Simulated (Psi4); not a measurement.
# VO2 (SMILES [O]=[V]=[O]): UPBE/6-31G(d) (spherical functions, sweep point 5)

Aim: the vertical ionisation energy of VO2 at UPBE/6-31G* (spherical functions, sweep point 5), from 2 runs. Input form: a Python script.

The results are computed with Psi4 1.11.

4 further runs of the same task are left out: 4 set aside as unsound or not needed.

### Step 1. The system as given

The species is VO2 (3 atoms), meant as a doublet with charge 0. As SMILES, `[O]=[V]=[O]`. The shape comes from GFN2-xTB, which is rough for such elements, and wasn't checked as a minimum.

Bond lengths: V1–O2 1.526 Å, V1–O3 1.526 Å. Angles: O2–V1–O3 109.9°.

### Step 2. A single-point energy at UPBE/6-31G(d) (spherical functions, sweep point 5)

calc.py reads:

```python
import psi4

psi4.set_memory(1600000000)
psi4.set_num_threads(1)
psi4.set_output_file('run.log', False)

molecule = psi4.geometry("""
0 2
V      0.00833369    -0.01086593    -1.10373234
O      2.35609163    -0.03530008     0.57016817
O     -2.36442533     0.04616601     0.53354527
units au
symmetry c1
""")

options = {'basis': '6-31G*', 'reference': 'uks', 'puream': True, 'scf_type': 'pk', 'dft_radial_points': 75, 'dft_spherical_points': 302, 'maxiter': 150}
psi4.set_options(options)

energy_value = psi4.energy('PBE', molecule=molecule)
print(f'PBE energy: {energy_value:.10f} Eh')
```

Launch:

```sh
python calc.py
```

run.log:

```text
[...]
  Running in c1 symmetry.
[...]
  Nuclear repulsion =  141.180859244016830
[...]
  Multiplicity = 2
[...]
  Nalpha       = 20
  Nbeta        = 19
[...]
    Number of basis functions: 62
[...]
   @UKS iter   1: -1093.65868115644844   -3.22895e-01   1.48422e-02 DIIS/ADIIS
[...]
   @UKS iter  13: -1094.02600939717786   -1.05374e-08   2.49729e-07 DIIS
[...]
   @S^2 Observed:                7.568007196E-01
[...]
    Orbital Energies [Eh]
    ---------------------
    Alpha Occupied:
       1A   -195.687061     2A    -21.869820     3A    -18.772581
       4A    -18.772553     5A    -18.449895     6A    -18.448923
       7A    -18.443204     8A     -2.533019     9A     -1.624685
      10A     -1.620424    11A     -1.599747    12A     -0.815037
      13A     -0.800328    14A     -0.353889    15A     -0.342357
      16A     -0.327338    17A     -0.310885    18A     -0.297921
      19A     -0.245512    20A     -0.165716
    Alpha Virtual:
      21A     -0.142139    22A     -0.132848    23A     -0.070930
      24A     -0.011071    25A     -0.008806    26A      0.001084
[...]
  @UKS Final Energy: -1094.02600939717786
   => Energetics <=
    Nuclear Repulsion Energy =            141.1808592440168297
    One-Electron Energy =               -1783.8565022961740851
    Two-Electron Energy =                 610.7486653676284050
    DFT Exchange-Correlation Energy =     -62.0990317126488662
    Empirical Dispersion Energy =           0.0000000000000000
    VV10 Nonlocal Energy =                  0.0000000000000000
    Total Energy =                      -1094.0260093971778588
[...]
 Multipole Moments:
 ------------------------------------------------------------------------------------
     Multipole            Electronic (a.u.)      Nuclear  (a.u.)        Total (a.u.)
 ------------------------------------------------------------------------------------
 L = 1.  Multiply by 2.5417464519 to convert [e a0] to [Debye]
 Dipole X            :         -0.0230699            0.0122269           -0.0108430
 Dipole Y            :         -2.9991812            1.5838667           -1.4153145
 Dipole Z            :         -0.0000000            0.0000000           -0.0000000
 Magnitude           :                                                    1.4153561
[...]
```

The script printed:

```text
PBE energy: -1094.0260093972 Eh
```

Run time: 7.8 s. Hardware: 1 thread of Intel Xeon Platinum 8259CL at 2.50GHz (Skylake/Cascade Lake), shared host; peak memory 0.35 GiB.

### Step 3. The singlet cation

job.py reads:

```python
import psi4

psi4.set_memory('1600 MB')
psi4.set_num_threads(1)
psi4.set_output_file('run.log', False)

mol = psi4.geometry("""
1 1
V      0.00833369    -0.01086593    -1.10373234
O      2.35609163    -0.03530008     0.57016817
O     -2.36442533     0.04616601     0.53354527
units au
symmetry c1
""")

psi4.set_options({
    'basis': '6-31G*',
    'puream': True,
    'scf_type': 'pk',
    'dft_radial_points': 75,
    'dft_spherical_points': 302,
})

e, wfn = psi4.energy('PBE', return_wfn=True)
print(f'total energy {e:.8f} hartree = {e * 27.211386:.5f} eV')
```

Launch:

```sh
python job.py
```

run.log:

```text
[...]
  Running in c1 symmetry.
[...]
  Nuclear repulsion =  141.180859244016830
[...]
  Multiplicity = 1
[...]
  Nalpha       = 19
  Nbeta        = 19
[...]
    Number of basis functions: 62
[...]
   @RKS iter   1: -1093.41867114081811   -8.28854e-02   1.57932e-02 ADIIS/DIIS
[...]
   @RKS iter  11: -1093.73892055054102   -1.40676e-09   3.63126e-07 DIIS
[...]
    Orbital Energies [Eh]
    ---------------------
    Doubly Occupied:
       1A   -196.003376     2A    -22.177183     3A    -19.070310
       4A    -19.070283     5A    -18.758168     6A    -18.757063
       7A    -18.752619     8A     -2.831413     9A     -1.921870
      10A     -1.915270    11A     -1.900841    12A     -1.102164
      13A     -1.087876    14A     -0.635912    15A     -0.624838
      16A     -0.615459    17A     -0.595393    18A     -0.579593
      19A     -0.524219
[...]
  @RKS Final Energy: -1093.73892055054102
   => Energetics <=
    Nuclear Repulsion Energy =            141.1808592440168297
    One-Electron Energy =               -1772.3229426131947548
    Two-Electron Energy =                 599.2040676950526858
    DFT Exchange-Correlation Energy =     -61.8009048764157569
    Empirical Dispersion Energy =           0.0000000000000000
    VV10 Nonlocal Energy =                  0.0000000000000000
    Total Energy =                      -1093.7389205505410246
[...]
 Multipole Moments:
 ------------------------------------------------------------------------------------
     Multipole            Electronic (a.u.)      Nuclear  (a.u.)        Total (a.u.)
 ------------------------------------------------------------------------------------
 L = 1.  Multiply by 2.5417464519 to convert [e a0] to [Debye]
 Dipole X            :         -0.0265785            0.0122269           -0.0143517
 Dipole Y            :         -3.4493404            1.5838667           -1.8654737
 Dipole Z            :         -0.0000000            0.0000000           -0.0000000
 Magnitude           :                                                    1.8655289
[...]
```

On the terminal:

```text
total energy -1093.73892055 hartree = -29762.15195 eV
```

It took 5.4 s on 1 thread of Intel Xeon Platinum 8259CL at 2.50GHz (Skylake/Cascade Lake), shared host; peak memory 0.35 GiB.

### Step 4. Summary of results

At UPBE/6-31G* (spherical functions, sweep point 5):

```
                                          quantity           value
                         doublet VO2: total energy  -1094.02601 Eh
                        doublet VO2: dipole moment          3.60 D
   doublet VO2: HOMO energy (highest over α and β)        -4.51 eV
    doublet VO2: LUMO energy (lowest over α and β)        -3.87 eV
                                 doublet VO2: ⟨S²⟩           0.757
                      singlet cation: total energy  -1093.73892 Eh
                       singlet cation: HOMO energy       -14.26 eV
                       singlet cation: LUMO energy       -11.60 eV
                     singlet cation: HOMO–LUMO gap         2.66 eV
vertical ionisation energy (to the singlet cation)        7.812 eV
```

In words: Removing an electron at fixed nuclei costs 7.81 eV (180 kcal/mol). Only the singlet of the ionised species was computed; a triplet could lie lower.
